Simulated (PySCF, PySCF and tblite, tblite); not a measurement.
# C7H12O4: conformers and averaged spectra, part 3 of 4

PySCF and tblite. Atoms count from 0. Earlier steps stand in the parts before.

### Step 8. Shieldings, conformer 3: PBE0/6-31G*

What the job is given:

```
{"job": {"xc": "PBE0", "basis": "6-31G*", "kind": "nmr", "pop": false}, "charge": 0, "multiplicity": 1}
C      4.087469     0.818889     0.063367
O      2.743316     0.371703     0.234092
C      2.495444    -0.885362    -0.110242
O      3.296569    -1.657777    -0.556245
C      1.017530    -1.225481     0.165190
O      0.649373    -1.869758     1.108150
O      0.256278    -0.724199    -0.791177
C     -1.156685    -0.941120    -0.685484
C     -1.821432     0.105308     0.213983
C     -3.308220    -0.209683     0.347851
C     -1.604759     1.506526    -0.350559
H      4.110103     1.847678     0.411995
H      4.371350     0.760706    -0.988689
H      4.766637     0.196895     0.648615
H     -1.329803    -1.946117    -0.288471
H     -1.532547    -0.871200    -1.707963
H     -1.353331     0.041723     1.201882
H     -3.793521    -0.175216    -0.625212
H     -3.786933     0.518799     0.996814
H     -3.456160    -1.198830     0.773688
H     -0.543246     1.708426    -0.471799
H     -2.088177     1.602654    -1.320620
H     -2.024005     2.252419     0.319900
```

Output:

```text
coarse grid: 19392 points
cycle   1  E = -574.0137965961  dE =  1.809e+00  |g| = 1.243e+00  |ddm| = 4.488e+00
cycle   2  E = -573.1836238636  dE =  8.302e-01  |g| = 2.455e+00  |ddm| = 2.494e+00
cycle   3  E = -574.2885903067  dE = -1.105e+00  |g| = 3.850e-01  |ddm| = 1.852e+00
cycle   4  E = -574.3148907932  dE = -2.630e-02  |g| = 1.417e-01  |ddm| = 3.813e-01
cycle   5  E = -574.3184077906  dE = -3.517e-03  |g| = 3.139e-02  |ddm| = 1.062e-01
cycle   6  E = -574.3186262888  dE = -2.185e-04  |g| = 7.484e-03  |ddm| = 3.033e-02
cycle   7  E = -574.3186380220  dE = -1.173e-05  |g| = 2.641e-03  |ddm| = 7.533e-03
cycle   8  E = -574.3186391046  dE = -1.083e-06  |g| = 1.299e-03  |ddm| = 2.565e-03
final grid: 187752 points
cycle   9  E = -574.2224107845  dE = -2.428e-05  |g| = 1.568e-02  |ddm| = 2.968e-02
cycle  10  E = -574.2223535762  dE =  5.721e-05  |g| = 2.351e-02  |ddm| = 2.762e-02
cycle  11  E = -574.2224600294  dE = -1.065e-04  |g| = 3.517e-03  |ddm| = 1.657e-02
cycle  12  E = -574.2224624499  dE = -2.421e-06  |g| = 5.678e-04  |ddm| = 2.668e-03
cycle  13  E = -574.2224625092  dE = -5.931e-08  |g| = 1.654e-04  |ddm| = 5.305e-04
cycle  14  E = -574.2224625146  dE = -5.391e-09  |g| = 4.247e-05  |ddm| = 1.654e-04
cycle  15  E = -574.2224625149  dE = -3.126e-10  |g| = 2.199e-05  |ddm| = 4.934e-05
converged SCF energy = -574.2224625149

GIAO shielding tensors (ppm)
atom      isotropic    diamagn.    paramagn.     s11        s22        s33       span
  0 C      145.555     239.199     -93.645    116.357    132.569    187.738     71.381
  1 O      169.094     399.666    -230.572      0.902    247.903    258.476    257.573
  2 C       41.998     252.294    -210.296    -49.983     79.727     96.250    146.233
  3 O      -50.792     394.126    -444.918   -281.378   -193.592    322.593    603.972
  4 C       42.594     252.035    -209.441    -48.796     80.188     96.389    145.185
  5 O      -44.283     400.146    -444.429   -277.016   -183.069    327.235    604.250
  6 O      150.228     400.919    -250.691    -11.490    207.972    254.202    265.692
  7 C      127.096     244.705    -117.609     88.493    131.476    161.318     72.825
  8 C      167.047     244.294     -77.247    154.555    171.059    175.527     20.972
  9 C      177.284     247.458     -70.173    164.072    170.449    197.332     33.260
 10 C      176.387     250.434     -74.048    163.862    170.743    194.555     30.693
 11 H       28.730      27.576       1.154     25.069     27.551     33.571      8.502
 12 H       28.475      26.454       2.021     24.685     26.690     34.051      9.366
 13 H       28.409      25.406       3.003     24.474     26.562     34.191      9.717
 14 H       27.436      31.566      -4.130     22.711     29.425     30.173      7.462
 15 H       29.023      32.065      -3.042     24.403     30.014     32.651      8.247
 16 H       30.109      33.010      -2.902     26.872     29.302     34.151      7.279
 17 H       31.871      30.129       1.742     28.378     29.954     37.282      8.904
 18 H       31.277      29.715       1.562     27.031     29.123     37.678     10.647
 19 H       31.348      29.703       1.645     26.549     29.495     38.001     11.452
 20 H       30.767      32.832      -2.065     25.040     30.720     36.540     11.500
 21 H       31.822      32.605      -0.783     28.741     29.566     37.159      8.419
 22 H       31.386      32.078      -0.693     27.346     29.041     37.769     10.422
```

It took 29 s on 1 thread of Arm Neoverse V2, shared host; peak memory 0.9 GiB.

Key values: HOMO -7.65 eV, LUMO -0.12 eV; dipole 3.14 D.

### Step 9. Shieldings, conformer 4: PBE0/6-31G*

What the job is given:

```
{"job": {"xc": "PBE0", "basis": "6-31G*", "kind": "nmr", "pop": false}, "charge": 0, "multiplicity": 1}
C      4.304990     0.756569    -0.605834
O      3.139628     0.688946     0.214363
C      1.970881     0.668155    -0.404456
O      1.800297     0.680289    -1.593288
C      0.814392     0.646387     0.614552
O      0.535587     1.581972     1.313673
O      0.199006    -0.519048     0.563749
C     -0.989254    -0.688856     1.346146
C     -2.237249    -0.663577     0.454928
C     -2.204359    -1.821543    -0.539082
C     -2.356967     0.672870    -0.273462
H      4.499448     1.794188    -0.881612
H      4.162051     0.164765    -1.511620
H      5.124569     0.364384    -0.009026
H     -1.032691     0.107303     2.095661
H     -0.888392    -1.659193     1.838615
H     -3.097140    -0.784751     1.123101
H     -3.090133    -1.802165    -1.168723
H     -2.171287    -2.775647    -0.018136
H     -1.325408    -1.742374    -1.173888
H     -1.538663     0.795407    -0.980229
H     -3.292337     0.715539    -0.825844
H     -2.331721     1.501583     0.430492
```

Output:

```text
coarse grid: 19392 points
cycle   1  E = -574.0153073732  dE =  1.815e+00  |g| = 1.240e+00  |ddm| = 4.493e+00
cycle   2  E = -573.2275672572  dE =  7.877e-01  |g| = 2.405e+00  |ddm| = 2.484e+00
cycle   3  E = -574.2914235111  dE = -1.064e+00  |g| = 3.642e-01  |ddm| = 1.824e+00
cycle   4  E = -574.3149977566  dE = -2.357e-02  |g| = 1.352e-01  |ddm| = 3.617e-01
cycle   5  E = -574.3181948717  dE = -3.197e-03  |g| = 3.017e-02  |ddm| = 1.022e-01
cycle   6  E = -574.3183938383  dE = -1.990e-04  |g| = 7.678e-03  |ddm| = 2.951e-02
cycle   7  E = -574.3184052815  dE = -1.144e-05  |g| = 3.114e-03  |ddm| = 7.586e-03
cycle   8  E = -574.3184068482  dE = -1.567e-06  |g| = 1.307e-03  |ddm| = 2.915e-03
final grid: 187752 points
cycle   9  E = -574.2216472372  dE = -2.099e-05  |g| = 1.580e-02  |ddm| = 3.127e-02
cycle  10  E = -574.2215857377  dE =  6.150e-05  |g| = 2.403e-02  |ddm| = 2.785e-02
cycle  11  E = -574.2216963954  dE = -1.107e-04  |g| = 3.767e-03  |ddm| = 1.715e-02
cycle  12  E = -574.2216991754  dE = -2.780e-06  |g| = 5.317e-04  |ddm| = 2.816e-03
cycle  13  E = -574.2216992270  dE = -5.163e-08  |g| = 1.560e-04  |ddm| = 4.964e-04
cycle  14  E = -574.2216992320  dE = -4.977e-09  |g| = 3.305e-05  |ddm| = 1.514e-04
cycle  15  E = -574.2216992322  dE = -2.133e-10  |g| = 1.354e-05  |ddm| = 4.126e-05
converged SCF energy = -574.2216992322

GIAO shielding tensors (ppm)
atom      isotropic    diamagn.    paramagn.     s11        s22        s33       span
  0 C      146.570     239.870     -93.300    115.301    135.310    189.100     73.799
  1 O      171.342     394.754    -223.412      4.636    243.990    265.399    260.763
  2 C       41.203     254.378    -213.175    -49.892     76.817     96.683    146.574
  3 O      -43.907     399.700    -443.606   -272.531   -184.083    324.893    597.424
  4 C       41.706     251.600    -209.894    -50.952     80.846     95.223    146.175
  5 O      -34.545     399.797    -434.342   -270.257   -166.067    332.689    602.946
  6 O      161.876     400.557    -238.682      3.128    218.423    264.076    260.948
  7 C      130.464     243.746    -113.282     94.933    140.715    155.746     60.813
  8 C      164.778     238.921     -74.143    159.202    162.377    172.756     13.554
  9 C      176.222     249.091     -72.869    158.639    173.916    196.112     37.473
 10 C      177.757     250.557     -72.800    162.188    175.561    195.523     33.335
 11 H       28.811      25.525       3.286     24.500     26.951     34.980     10.480
 12 H       27.800      26.080       1.721     23.989     26.919     32.492      8.503
 13 H       28.792      26.480       2.312     25.008     27.406     33.962      8.954
 14 H       26.952      31.023      -4.072     22.687     28.065     30.104      7.417
 15 H       28.766      31.103      -2.337     23.926     28.391     33.983     10.057
 16 H       30.503      30.305       0.198     27.052     28.124     36.334      9.283
 17 H       31.414      30.668       0.746     27.028     29.465     37.750     10.721
 18 H       31.380      30.748       0.632     27.390     28.685     38.066     10.677
 19 H       30.887      31.216      -0.330     26.540     31.063     35.059      8.519
 20 H       31.196      32.674      -1.478     27.306     31.195     35.087      7.782
 21 H       31.439      31.385       0.054     26.991     29.321     38.004     11.013
 22 H       31.274      31.630      -0.357     26.845     29.674     37.302     10.457
```

It took 29 s on 1 thread of Arm Neoverse V2, shared host; peak memory 0.86 GiB.

This run: HOMO -7.61 eV, LUMO -0.33 eV; dipole 1.85 D.

### Step 10. Shieldings, conformer 5: PBE0/6-31G*

What the job is given:

```
{"job": {"xc": "PBE0", "basis": "6-31G*", "kind": "nmr", "pop": false}, "charge": 0, "multiplicity": 1}
C      4.137161    -0.490336     0.200613
O      2.742009    -0.277539     0.411585
C      2.366357     0.977264     0.623685
O      3.093916     1.929911     0.642387
C      0.845743     1.036041     0.869393
O      0.356255     1.083249     1.963874
O      0.206958     1.042978    -0.286812
C     -1.226180     1.062202    -0.264683
C     -1.793909    -0.291098    -0.703402
C     -3.311347    -0.183543    -0.826672
C     -1.404869    -1.385510     0.286757
H      4.260279    -1.559693     0.053256
H      4.703179    -0.151685     1.069803
H      4.472037     0.063140    -0.678231
H     -1.527699     1.850570    -0.958870
H     -1.560367     1.310409     0.747319
H     -1.368770    -0.531196    -1.683611
H     -3.727649    -1.131458    -1.156934
H     -3.589632     0.583110    -1.545731
H     -3.751653     0.068542     0.135212
H     -1.790031    -1.154388     1.277546
H     -1.813346    -2.341917    -0.030340
H     -0.323195    -1.482067     0.352677
```

Output:

```text
coarse grid: 19392 points
cycle   1  E = -574.0142422266  dE =  1.810e+00  |g| = 1.242e+00  |ddm| = 4.489e+00
cycle   2  E = -573.1865453308  dE =  8.277e-01  |g| = 2.452e+00  |ddm| = 2.493e+00
cycle   3  E = -574.2884633675  dE = -1.102e+00  |g| = 3.841e-01  |ddm| = 1.851e+00
cycle   4  E = -574.3146754783  dE = -2.621e-02  |g| = 1.404e-01  |ddm| = 3.818e-01
cycle   5  E = -574.3181224017  dE = -3.447e-03  |g| = 3.138e-02  |ddm| = 1.054e-01
cycle   6  E = -574.3183393097  dE = -2.169e-04  |g| = 7.833e-03  |ddm| = 3.050e-02
cycle   7  E = -574.3183514900  dE = -1.218e-05  |g| = 3.190e-03  |ddm| = 8.058e-03
cycle   8  E = -574.3183531682  dE = -1.678e-06  |g| = 1.314e-03  |ddm| = 2.931e-03
final grid: 187752 points
cycle   9  E = -574.2217049119  dE = -2.607e-05  |g| = 1.620e-02  |ddm| = 3.032e-02
cycle  10  E = -574.2216419139  dE =  6.300e-05  |g| = 2.448e-02  |ddm| = 2.884e-02
cycle  11  E = -574.2217573399  dE = -1.154e-04  |g| = 3.826e-03  |ddm| = 1.748e-02
cycle  12  E = -574.2217601990  dE = -2.859e-06  |g| = 5.835e-04  |ddm| = 2.896e-03
cycle  13  E = -574.2217602619  dE = -6.292e-08  |g| = 1.713e-04  |ddm| = 5.547e-04
cycle  14  E = -574.2217602678  dE = -5.892e-09  |g| = 4.010e-05  |ddm| = 1.672e-04
cycle  15  E = -574.2217602681  dE = -2.874e-10  |g| = 2.043e-05  |ddm| = 4.976e-05
converged SCF energy = -574.2217602681

GIAO shielding tensors (ppm)
atom      isotropic    diamagn.    paramagn.     s11        s22        s33       span
  0 C      145.528     239.265     -93.737    116.268    132.544    187.773     71.505
  1 O      169.570     399.302    -229.732      2.984    248.719    257.007    254.023
  2 C       41.706     252.388    -210.682    -50.725     79.905     95.938    146.663
  3 O      -49.478     394.370    -443.848   -279.292   -192.050    322.907    602.199
  4 C       41.972     251.611    -209.639    -50.188     81.702     94.400    144.588
  5 O      -35.104     399.919    -435.023   -267.727   -166.028    328.442    596.169
  6 O      150.655     400.746    -250.092     -1.819    198.111    255.671    257.489
  7 C      129.922     245.075    -115.153     88.069    137.051    164.646     76.577
  8 C      165.618     242.567     -76.948    156.503    166.415    173.938     17.435
  9 C      177.343     247.325     -69.982    163.971    170.788    197.269     33.298
 10 C      176.698     251.165     -74.467    164.809    172.219    193.065     28.256
 11 H       28.724      27.533       1.191     25.064     27.524     33.584      8.521
 12 H       28.415      25.339       3.076     24.476     26.548     34.222      9.745
 13 H       28.451      26.541       1.910     24.621     26.681     34.052      9.431
 14 H       28.714      31.474      -2.760     22.857     29.980     33.304     10.447
 15 H       27.355      32.130      -4.775     23.090     29.065     29.909      6.819
 16 H       30.280      32.121      -1.841     26.967     28.791     35.081      8.114
 17 H       31.268      29.489       1.779     26.990     29.108     37.707     10.716
 18 H       31.454      29.475       1.979     26.905     29.249     38.206     11.301
 19 H       31.703      29.812       1.891     28.055     30.078     36.975      8.920
 20 H       31.713      33.015      -1.301     28.868     29.823     36.450      7.582
 21 H       31.450      32.389      -0.939     27.024     29.365     37.961     10.937
 22 H       31.017      33.779      -2.762     25.524     30.901     36.626     11.102
```

Run time: 28 s. Hardware: 1 thread of Arm Neoverse V2, shared host; peak memory 0.86 GiB.

Key values: HOMO -7.63 eV, LUMO 0.01 eV; dipole 3.23 D.

### Step 11. Shieldings, conformer 6: PBE0/6-31G*

What the job is given:

```
{"job": {"xc": "PBE0", "basis": "6-31G*", "kind": "nmr", "pop": false}, "charge": 0, "multiplicity": 1}
C      3.617423     1.030798     0.366064
O      2.358049     0.560104    -0.111314
C      2.290066    -0.731665    -0.410756
O      3.185828    -1.520634    -0.301989
C      0.884510    -1.068501    -0.946283
O      0.645222    -1.241232    -2.109308
O      0.032936    -1.143573     0.059855
C     -1.344726    -1.396193    -0.243005
C     -2.182659    -0.121098    -0.089398
C     -1.704062     0.961298    -1.054070
C     -2.136628     0.375793     1.353286
H      4.398908     0.816819    -0.364768
H      3.868283     0.539358     1.307543
H      3.505403     2.102067     0.508735
H     -1.672142    -2.159307     0.467026
H     -1.413843    -1.782886    -1.264233
H     -3.212600    -0.394224    -0.343590
H     -0.697697     1.284922    -0.795106
H     -2.362726     1.824853    -1.005841
H     -1.693426     0.589709    -2.076063
H     -2.526282    -0.378388     2.032999
H     -1.111617     0.600730     1.637308
H     -2.732970     1.278234     1.460715
```

Output:

```text
coarse grid: 19392 points
cycle   1  E = -574.0135307553  dE =  1.813e+00  |g| = 1.242e+00  |ddm| = 4.492e+00
cycle   2  E = -573.1862710155  dE =  8.273e-01  |g| = 2.452e+00  |ddm| = 2.498e+00
cycle   3  E = -574.2874039127  dE = -1.101e+00  |g| = 3.885e-01  |ddm| = 1.852e+00
cycle   4  E = -574.3142979904  dE = -2.689e-02  |g| = 1.419e-01  |ddm| = 3.877e-01
cycle   5  E = -574.3178411017  dE = -3.543e-03  |g| = 3.123e-02  |ddm| = 1.068e-01
cycle   6  E = -574.3180549288  dE = -2.138e-04  |g| = 8.020e-03  |ddm| = 3.070e-02
cycle   7  E = -574.3180674303  dE = -1.250e-05  |g| = 3.267e-03  |ddm| = 7.956e-03
cycle   8  E = -574.3180692101  dE = -1.780e-06  |g| = 1.284e-03  |ddm| = 2.974e-03
final grid: 187752 points
cycle   9  E = -574.2213824296  dE = -2.918e-05  |g| = 1.591e-02  |ddm| = 3.537e-02
cycle  10  E = -574.2213220845  dE =  6.035e-05  |g| = 2.399e-02  |ddm| = 2.817e-02
cycle  11  E = -574.2214328990  dE = -1.108e-04  |g| = 3.889e-03  |ddm| = 1.718e-02
cycle  12  E = -574.2214358521  dE = -2.953e-06  |g| = 5.829e-04  |ddm| = 2.930e-03
cycle  13  E = -574.2214359134  dE = -6.129e-08  |g| = 1.772e-04  |ddm| = 5.400e-04
cycle  14  E = -574.2214359197  dE = -6.361e-09  |g| = 3.984e-05  |ddm| = 1.714e-04
cycle  15  E = -574.2214359200  dE = -2.713e-10  |g| = 2.066e-05  |ddm| = 4.799e-05
converged SCF energy = -574.2214359200

GIAO shielding tensors (ppm)
atom      isotropic    diamagn.    paramagn.     s11        s22        s33       span
  0 C      145.500     240.391     -94.890    116.264    132.433    187.804     71.539
  1 O      169.081     399.527    -230.446      1.737    248.996    256.509    254.771
  2 C       41.860     251.824    -209.963    -50.583     79.865     96.299    146.882
  3 O      -50.690     394.445    -445.135   -281.778   -193.612    323.319    605.097
  4 C       42.022     251.183    -209.161    -50.298     81.442     94.921    145.219
  5 O      -36.104     398.524    -434.628   -269.333   -168.628    329.651    598.984
  6 O      161.288     400.788    -239.500     -0.541    220.615    263.791    264.331
  7 C      130.667     243.021    -112.354     94.612    141.662    155.727     61.115
  8 C      164.972     238.784     -73.812    159.480    162.722    172.712     13.232
  9 C      177.426     250.767     -73.341    162.359    175.040    194.880     32.520
 10 C      176.212     249.542     -73.330    158.991    173.639    196.005     37.014
 11 H       28.351      25.839       2.512     24.426     26.486     34.140      9.714
 12 H       28.492      27.128       1.364     24.656     26.675     34.145      9.489
 13 H       28.712      27.862       0.851     25.014     27.554     33.569      8.554
 14 H       28.738      30.510      -1.772     23.848     28.233     34.133     10.285
 15 H       26.948      30.544      -3.596     22.719     27.857     30.268      7.549
 16 H       30.515      30.265       0.250     27.003     28.129     36.412      9.409
 17 H       31.350      33.184      -1.834     27.332     31.196     35.523      8.191
 18 H       31.463      31.604      -0.142     27.128     29.306     37.954     10.826
 19 H       31.260      31.844      -0.584     26.984     29.511     37.285     10.300
 20 H       31.361      31.068       0.293     27.378     28.609     38.096     10.718
 21 H       31.015      31.780      -0.765     26.611     31.221     35.214      8.602
 22 H       31.436      31.073       0.362     27.154     29.431     37.722     10.568
```

Run time: 29 s. Hardware: 1 thread of Arm Neoverse V2, shared host; peak memory 0.86 GiB.

Key values: HOMO -7.67 eV, LUMO -0.16 eV; dipole 3.26 D.

[end of part 3 of 4]
